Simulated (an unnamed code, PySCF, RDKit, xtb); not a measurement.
# C2H10NSbSi: ranking a sample of isomers, part 3 of 3

A sample of isomers of C2H10NSbSi is drawn. Aim: find which of them has the lowest free energy at 298.15 K, then its properties. The sample is small against all isomers, and the most stable one of this formula need not be in it.

xtb, the unnamed code and PySCF; isolated molecules. Earlier steps stand in the parts before.

**11. c145c at CCSD(T)/def2-SVP**

Input file input.yaml:

```yaml
crystal:
  periodic: [false, false, false]
  atoms:
    - {symbol: C, position_ang: [0.652401, 2.349562, 0.885802]}
    - {symbol: C, position_ang: [2.547473, 1.827269, -0.495626]}
    - {symbol: "N", position_ang: [1.108694, 1.877030, -0.395126]}
    - {symbol: Sb, position_ang: [0.130943, 2.497116, -2.106010]}
    - {symbol: Si, position_ang: [-2.151186, 1.478122, -1.440572]}
    - {symbol: H, position_ang: [1.090295, 1.730764, 1.691824]}
    - {symbol: H, position_ang: [-0.441188, 2.267967, 0.973344]}
    - {symbol: H, position_ang: [0.927000, 3.406177, 1.101120]}
    - {symbol: H, position_ang: [3.049931, 2.808509, -0.346018]}
    - {symbol: H, position_ang: [2.954017, 1.139574, 0.269654]}
    - {symbol: H, position_ang: [2.860490, 1.438993, -1.477437]}
    - {symbol: H, position_ang: [-0.371815, 4.059046, -1.548113]}
    - {symbol: H, position_ang: [-2.070279, -0.009235, -1.562184]}
    - {symbol: H, position_ang: [-3.186023, 1.981639, -2.397703]}
    - {symbol: H, position_ang: [-2.578250, 1.826403, -0.050652]}
basis:
  gaussian:
    orbitals: def2-SVP
correlation:
  method: ccsd_t
  frozen_orbitals: {Si: 5, Sb: 4, C: 1, H: 0, "N": 1}
```

The run is started by

```console
$ dft run input.yaml --threads 2 --pin off --max-ram 6090MiB --events-out events.jsonl --progress --plain --runs-dir runs
```

The program printed, shortened:

```text
Warning: RAYON_NUM_THREADS=2 ignored (pool sized by the plan → 2); use --threads N
Functional definition: HF
  name "HF"
[...]
1454 factors; integrals over basis functions are off by at most 1.5e-3 eV
[...]
mean field -18067.43326550 eV, -663.9659259611 hartree, gradient 4.1e-6 eV, S^2 0.000000; 0 other end points of the search recorded, 0 dependent functions left out
12 core orbitals not correlated: weight in the atoms' cores, before any rotation towards them, 1.000 or more for the frozen orbitals, at most 0.000 for the correlated occupied ones
reference -18067.43326550 eV, -663.9659259611 hartree; 21, 21 occupied and 103, 103 virtual orbitals, 1454 factors
second order -18.71250433 eV of doubles, -0.00000000 eV of singles
cycle   1  -19.96830176 eV  change    -1.3e0 eV  update   1.1e-1
[...]
cycle  10  -20.73592673 eV  change    2.4e-5 eV  update   2.8e-5
perturbative correction -0.63705059 eV, -0.0234111773 hartree
Total energy: -18088.80624282 eV, -664.7513683903 hartree
```

Wall time 41 s (2 threads of Arm Neoverse V2, shared host); peak memory 1.1 GiB.

**12. Putting it together**

Energies in kcal/mol from c781a; G adds the thermal terms to the CCSD(T)/def2-SVP + MP2/def2-TZVPP - MP2/def2-SVP energy. The columns left of the relaxed level are at the tight-binding geometries.

```
label                 SMILES     spin  GFN2-xTB  HF/STO-3G  r2SCAN-D4/def2-SVP  PBE0-D4/def2-SVP  HF/def2-SVP  MP2/def2-SVP  CCSD(T)/def2-SVP + MP2/def2-TZVPP - MP2/def2-SVP     G  share at equilibrium     T1
c781a  C[SiH2][NH][SbH][CH3]  singlet       0.0        0.0                 0.0               0.0          0.0           0.0                                               0.0   0.0                73.0 %  0.010
c781b  C[SiH2][NH][SbH][CH3]  singlet       0.6        0.1                 0.3               0.2          0.7           0.3                                               0.2   0.6                27.0 %  0.010
c661a     CC[SiH2][NH][SbH2]  singlet       1.3        9.7                 7.1               5.2          5.0           5.1                                               8.6   8.6               < 0.1 %  0.010
c148a        CCN[SiH2][SbH2]  singlet       1.4        6.4                 2.8               3.0          5.4           7.6                                              13.4  13.6               < 0.1 %  0.010
c145c     C[N](C)[SbH][SiH3]  singlet       7.4       20.8                27.9              28.5         34.0          32.6                                              37.9  38.5               < 0.1 %  0.011
```

Lowest found: c781a, `C[SiH2][NH][SbH][CH3]`, a singlet. Bond lengths: C2–Sb4 2.172 Å, N3–Sb4 2.048 Å, C1–Si5 1.878 Å, N3–Si5 1.734 Å, C1–H6 1.102 Å, C1–H7 1.101 Å, C1–H8 1.102 Å, Si5–H9 1.498 Å, Si5–H10 1.502 Å, N3–H11 1.017 Å, Sb4–H12 1.728 Å, C2–H13 1.100 Å, C2–H14 1.099 Å, C2–H15 1.099 Å. Some angles: C2–Sb4–N3 96.2°, Sb4–N3–Si5 126.7°, C1–Si5–N3 112.9°, C2–Sb4–H12 91.9°, N3–Sb4–H12 95.6°, Sb4–C2–H13 109.8°, Sb4–C2–H14 109.0°, Sb4–C2–H15 110.4°, Sb4–N3–H11 115.0°, Si5–N3–H11 118.2°.

```xyz
15

C    -1.2871   -0.1404    2.4661
C     2.1997   -0.9170   -1.4323
N    -0.7647   -0.5020   -0.4783
Sb    0.2521   -1.8576   -1.6289
Si   -1.8517   -0.8586    0.8250
H    -1.2250    0.9585    2.4159
H    -0.2927   -0.5247    2.7411
H    -1.9949   -0.3988    3.2703
H    -1.9084   -2.3525    0.9137
H    -3.2397   -0.3497    0.5580
H    -0.6367    0.4706   -0.7454
H    -0.0464   -1.0596   -3.1324
H     2.8798   -1.3017   -2.2071
H     2.6135   -1.1537   -0.4418
H     2.1107    0.1732   -1.5386
```

**13. Density, orbitals and dipole (PBE0/def2-SVPD)**

Input file input.yaml:

```yaml
crystal:
  periodic: [false, false, false]
  atoms:
    - {symbol: C, position_ang: [-1.287125, -0.140377, 2.466122]}
    - {symbol: C, position_ang: [2.199718, -0.917002, -1.432260]}
    - {symbol: "N", position_ang: [-0.764733, -0.501997, -0.478265]}
    - {symbol: Sb, position_ang: [0.252102, -1.857599, -1.628947]}
    - {symbol: Si, position_ang: [-1.851664, -0.858646, 0.825011]}
    - {symbol: H, position_ang: [-1.225025, 0.958506, 2.415881]}
    - {symbol: H, position_ang: [-0.292684, -0.524670, 2.741138]}
    - {symbol: H, position_ang: [-1.994870, -0.398822, 3.270304]}
    - {symbol: H, position_ang: [-1.908396, -2.352532, 0.913672]}
    - {symbol: H, position_ang: [-3.239696, -0.349743, 0.557998]}
    - {symbol: H, position_ang: [-0.636683, 0.470573, -0.745406]}
    - {symbol: H, position_ang: [-0.046382, -1.059633, -3.132393]}
    - {symbol: H, position_ang: [2.879804, -1.301720, -2.207085]}
    - {symbol: H, position_ang: [2.613454, -1.153724, -0.441806]}
    - {symbol: H, position_ang: [2.110700, 0.173168, -1.538573]}
basis:
  gaussian:
    orbitals: def2-SVPD
hamiltonian:
  xc: {name: PBE0}
output: {forces: true, orbitals: {seedname: orbitals}}
```

The run is started by

```console
$ dft run input.yaml --threads 2 --pin off --max-ram 6090MiB --events-out events.jsonl --progress --plain --runs-dir runs
```

The program printed, shortened:

```text
Warning: RAYON_NUM_THREADS=2 ignored (pool sized by the plan → 2); use --threads N
Functional definition: PBE0
  name "PBE0"
[...]
2033 factors; integrals over basis functions are off by at most 1.2e-3 eV
[...]
mean field -18130.30709706 eV, -666.2764966536 hartree, gradient 6.1e-5 eV, S^2 0.000000; 0 other end points of the search recorded, 0 dependent functions left out
[...]
Atom 10 at    -0.636683     0.470573    -0.745406 Å, force    -0.007623    -0.106678     0.016043 eV/Å
Atom 11 at    -0.046382    -1.059633    -3.132393 Å, force    -0.008585    -0.000226     0.018225 eV/Å
Atom 12 at     2.879804    -1.301720    -2.207085 Å, force    -0.009226     0.023772     0.028230 eV/Å
Atom 13 at     2.613454    -1.153724    -0.441806 Å, force    -0.000521     0.019439    -0.038744 eV/Å
Atom 14 at     2.110700     0.173168    -1.538573 Å, force     0.013968    -0.036138    -0.002156 eV/Å
Dipole moment:     0.270759     0.135093    -0.023628 e Å
```

It took 9.3 s on 2 threads of Arm Neoverse V2, shared host; peak memory 0.66 GiB.

**14. Electronic excitations (TD-PBE0/def2-SVPD)**

An in-house driver calls PySCF's response routines at TD-PBE0/def2-SVPD; it has no typed input.

The program printed:

```text
coarse grid: 54640 points
cycle   1  E = -662.5449060604  dE = -2.228e+01  |g| = 3.239e+00  |ddm| = 1.658e+01
cycle   2  E = -555.2167404098  dE =  1.073e+02  |g| = 1.090e+01  |ddm| = 7.366e+01
cycle   3  E = -666.0465471584  dE = -1.108e+02  |g| = 8.384e-01  |ddm| = 7.436e+01
cycle   4  E = -666.0062803563  dE =  4.027e-02  |g| = 9.925e-01  |ddm| = 2.797e+00
cycle   5  E = -666.2613917153  dE = -2.551e-01  |g| = 2.145e-01  |ddm| = 1.181e+00
cycle   6  E = -666.2748210323  dE = -1.343e-02  |g| = 7.928e-02  |ddm| = 3.861e-01
cycle   7  E = -666.2761988186  dE = -1.378e-03  |g| = 3.659e-02  |ddm| = 1.420e-01
cycle   8  E = -666.2765182971  dE = -3.195e-04  |g| = 8.317e-03  |ddm| = 6.372e-02
cycle   9  E = -666.2765388492  dE = -2.055e-05  |g| = 2.705e-03  |ddm| = 1.633e-02
cycle  10  E = -666.2765409878  dE = -2.139e-06  |g| = 7.677e-04  |ddm| = 4.072e-03
final grid: 113104 points
cycle  11  E = -666.2765719244  dE = -9.609e-08  |g| = 7.734e-04  |ddm| = 6.559e-03
cycle  12  E = -666.2765718778  dE =  4.670e-08  |g| = 8.916e-04  |ddm| = 2.414e-03
cycle  13  E = -666.2765720817  dE = -2.040e-07  |g| = 1.250e-04  |ddm| = 1.116e-03
cycle  14  E = -666.2765720856  dE = -3.863e-09  |g| = 2.844e-05  |ddm| = 1.894e-04
cycle  15  E = -666.2765720858  dE = -2.024e-10  |g| = 3.845e-06  |ddm| = 3.727e-05
converged SCF energy = -666.2765720858

Static polarisability (au): isotropic 105.321, principal 88.354 103.049 124.560

Singlet excitations
state   eV       nm        f      main configurations
  1   5.0469    245.7   0.00898   H->L 0.93
  2   5.4733    226.5   0.06088   H-1->L 0.87
  3   5.7746    214.7   0.07541   H->L+1 0.91
  4   6.0420    205.2   0.07309   H-1->L+1 0.93
  5   6.5221    190.1   0.06436   H->L+2 0.90
  6   6.6410    186.7   0.11512   H-1->L+2 0.93
  7   6.7962    182.4   0.07834   H->L+3 0.81
  8   6.9586    178.2   0.07967   H->L+4 0.83

Triplet excitations (Tamm-Dancoff, eV): 4.4879 4.7067 4.8762
```

The roots found:

```
excited state  energy (eV)  strength
            1        5.047    0.0090
            2        5.473    0.0609
            3        5.775    0.0754
            4        6.042    0.0731
            5        6.522    0.0644
            6        6.641    0.1151
            7        6.796    0.0783
            8        6.959    0.0797
```

**15. The cation at the same geometry (PBE0/def2-SVPD)**

Input file input.yaml:

```yaml
crystal:
  periodic: [false, false, false]
  atoms:
    - symbol: C
      position_ang: [-1.287125, -0.140377, 2.466122]
    - symbol: C
      position_ang: [2.199718, -0.917002, -1.432260]
    - symbol: "N"
      position_ang: [-0.764733, -0.501997, -0.478265]
    - symbol: Sb
      position_ang: [0.252102, -1.857599, -1.628947]
    - symbol: Si
      position_ang: [-1.851664, -0.858646, 0.825011]
    - symbol: H
      position_ang: [-1.225025, 0.958506, 2.415881]
    - symbol: H
      position_ang: [-0.292684, -0.524670, 2.741138]
    - symbol: H
      position_ang: [-1.994870, -0.398822, 3.270304]
    - symbol: H
      position_ang: [-1.908396, -2.352532, 0.913672]
    - symbol: H
      position_ang: [-3.239696, -0.349743, 0.557998]
    - symbol: H
      position_ang: [-0.636683, 0.470573, -0.745406]
    - symbol: H
      position_ang: [-0.046382, -1.059633, -3.132393]
    - symbol: H
      position_ang: [2.879804, -1.301720, -2.207085]
    - symbol: H
      position_ang: [2.613454, -1.153724, -0.441806]
    - symbol: H
      position_ang: [2.110700, 0.173168, -1.538573]
basis:
  gaussian: {orbitals: def2-SVPD}
total_charge: 1
magnetization: {spin_polarized: true, initial_magnetization: 1}
hamiltonian: {xc: pbe0}
```

The run is started by

```console
$ dft run input.yaml --threads 2 --pin off --max-ram 6090MiB --events-out events.jsonl --progress --plain --runs-dir runs
```

The program printed, shortened:

```text
Warning: RAYON_NUM_THREADS=2 ignored (pool sized by the plan → 2); use --threads N
Functional definition: PBE0
  name "PBE0"
[...]
1814 factors; their error is unknown
[...]
mean field -18121.74340861 eV, -665.9617869075 hartree, gradient 1.6e-5 eV, S^2 0.760878; 3 other end points of the search recorded, 0 dependent functions left out
reference -18121.74344898 eV, -665.9617883912 hartree; 33, 32 occupied and 163, 164 virtual orbitals, 1814 factors
Total energy: -18121.74344898 eV, -665.9617883912 hartree
```

Wall time 25 s (2 threads of Arm Neoverse V2, shared host); peak memory 0.86 GiB.

Difference from the parent: 8.56 eV.

**16. The anion at the same geometry (PBE0/def2-SVPD)**

Input file input.yaml:

```yaml
crystal:
  periodic: [false, false, false]
  atoms:
    - {symbol: C, position_ang: [-1.287125, -0.140377, 2.466122]}
    - {symbol: C, position_ang: [2.199718, -0.917002, -1.432260]}
    - {symbol: N, position_ang: [-0.764733, -0.501997, -0.478265]}
    - {symbol: Sb, position_ang: [0.252102, -1.857599, -1.628947]}
    - {symbol: Si, position_ang: [-1.851664, -0.858646, 0.825011]}
    - {symbol: H, position_ang: [-1.225025, 0.958506, 2.415881]}
    - {symbol: H, position_ang: [-0.292684, -0.524670, 2.741138]}
    - {symbol: H, position_ang: [-1.994870, -0.398822, 3.270304]}
    - {symbol: H, position_ang: [-1.908396, -2.352532, 0.913672]}
    - {symbol: H, position_ang: [-3.239696, -0.349743, 0.557998]}
    - {symbol: H, position_ang: [-0.636683, 0.470573, -0.745406]}
    - {symbol: H, position_ang: [-0.046382, -1.059633, -3.132393]}
    - {symbol: H, position_ang: [2.879804, -1.301720, -2.207085]}
    - {symbol: H, position_ang: [2.613454, -1.153724, -0.441806]}
    - {symbol: H, position_ang: [2.110700, 0.173168, -1.538573]}
basis:
  gaussian: {orbitals: def2-SVPD}
total_charge: -1
magnetization: {spin_polarized: true, initial_magnetization: 1}
hamiltonian: {xc: {name: PBE0}}
scf: {lower_state_search: off}
```

The run is started by

```console
$ dft run input.yaml --threads 2 --pin off --max-ram 6090MiB --events-out events.jsonl --progress --plain --runs-dir runs
```

The program printed, shortened:

```text
Warning: RAYON_NUM_THREADS=2 ignored (pool sized by the plan → 2); use --threads N
Functional definition: PBE0
  name "PBE0"
[...]
1814 factors; their error is unknown
[...]
mean field -18129.42867728 eV, -666.2442153219 hartree, gradient 9.7e-6 eV, S^2 0.752904; 0 other end points of the search recorded, 0 dependent functions left out
reference -18129.42873049 eV, -666.2442172773 hartree; 34, 33 occupied and 162, 163 virtual orbitals, 1814 factors
Total energy: -18129.42873049 eV, -666.2442172773 hartree
Checks for a lower state left out: stability, starts, cluster_reference, orbital_swaps, neighbouring_geometries, increment
```

It took 11 s on 2 threads of Arm Neoverse V2, shared host; peak memory 0.74 GiB.

Parent less the species with the added electron: -0.88 eV. In this basis the extra electron isn't bound at this geometry, so the number hangs on the basis; a diffuse state bound by the dipole can't be described by it.

**17. The triplet at the same geometry (PBE0/def2-SVPD)**

Changes to input.yaml since step 16:

```diff
@@ -1 +1,3 @@
+basis:
+  gaussian: {orbitals: def2-SVPD}
 crystal:
@@ -5,3 +7,3 @@
     - {symbol: C, position_ang: [2.199718, -0.917002, -1.432260]}
-    - {symbol: N, position_ang: [-0.764733, -0.501997, -0.478265]}
+    - {symbol: "N", position_ang: [-0.764733, -0.501997, -0.478265]}
     - {symbol: Sb, position_ang: [0.252102, -1.857599, -1.628947]}
@@ -18,7 +20,3 @@
     - {symbol: H, position_ang: [2.110700, 0.173168, -1.538573]}
-basis:
-  gaussian: {orbitals: def2-SVPD}
-total_charge: -1
-magnetization: {spin_polarized: true, initial_magnetization: 1}
 hamiltonian: {xc: {name: PBE0}}
-scf: {lower_state_search: off}
+magnetization: {spin_polarized: true, initial_magnetization: 2}
```

The run is started by

```console
$ dft run input.yaml --threads 2 --pin off --max-ram 6090MiB --events-out events.jsonl --progress --plain --runs-dir runs
```

The program printed, shortened:

```text
Warning: RAYON_NUM_THREADS=2 ignored (pool sized by the plan → 2); use --threads N
Functional definition: PBE0
  name "PBE0"
[...]
1814 factors; their error is unknown
[...]
mean field -18125.80041125 eV, -666.1108790048 hartree, gradient 5.2e-6 eV, S^2 2.007293; 4 other end points of the search recorded, 0 dependent functions left out
reference -18125.80046114 eV, -666.1108808380 hartree; 34, 32 occupied and 162, 164 virtual orbitals, 1814 factors
Total energy: -18125.80046114 eV, -666.1108808380 hartree
```

Run time: 40 s. Hardware: 2 threads of Arm Neoverse V2, shared host; peak memory 1.2 GiB.

It lies 4.51 eV above the singlet.

**18. What came out**

The summary covers parts 1 to 3.

| quantity | value |
| --- | --- |
| lowest structure found | C[SiH2][NH][SbH][CH3], singlet |
| next finalist | C[SiH2][NH][SbH][CH3], singlet, 0.6 kcal/mol higher in G |
| share at equilibrium, among the finalists | 73.0 % |
| funnel | 78 starts, 77 minima at GFN2-xTB from these starts (79 with those found later), 13 screening runs, 5 relaxed, 5 ranked |
| dipole moment (PBE0/def2-SVPD) | 1.46 D |
| HOMO energy (PBE0/def2-SVPD) | -6.89 eV |
| LUMO energy (PBE0/def2-SVPD) | -0.52 eV |
| HOMO–LUMO gap (PBE0/def2-SVPD) | 6.37 eV |
| lowest excitation (TD-PBE0/def2-SVPD) | 5.05 eV (f = 0.009) |
| strongest of the states computed, same level | 6.64 eV (f = 0.115) |
| lowest triplet excitation, same level, Tamm-Dancoff | 4.49 eV |
| vertical ionisation energy | 8.56 eV |
| vertical electron affinity | -0.88 eV (unbound: the value depends on the basis) |
| vertical triplet less singlet | +4.51 eV |

In words: The search ends on `C[SiH2][NH][SbH][CH3]`. The next finalist is drawn with the same bonds. At 0.6 kcal/mol the two aren't resolved. HF/STO-3G, r2SCAN-D4/def2-SVP, PBE0-D4/def2-SVP, HF/def2-SVP and MP2/def2-SVP already put its bonding pattern lowest among the structures in one piece; GFN2-xTB favours the singlet CC[N]([SiH3])[SbH2] (c276b, not a finalist). Spin-orbit coupling, which matters for elements this heavy, is left out. 52 minima inside the window were never screened. Lowest found is not proven lowest: the search is finite, and each finalist counts with one conformer.
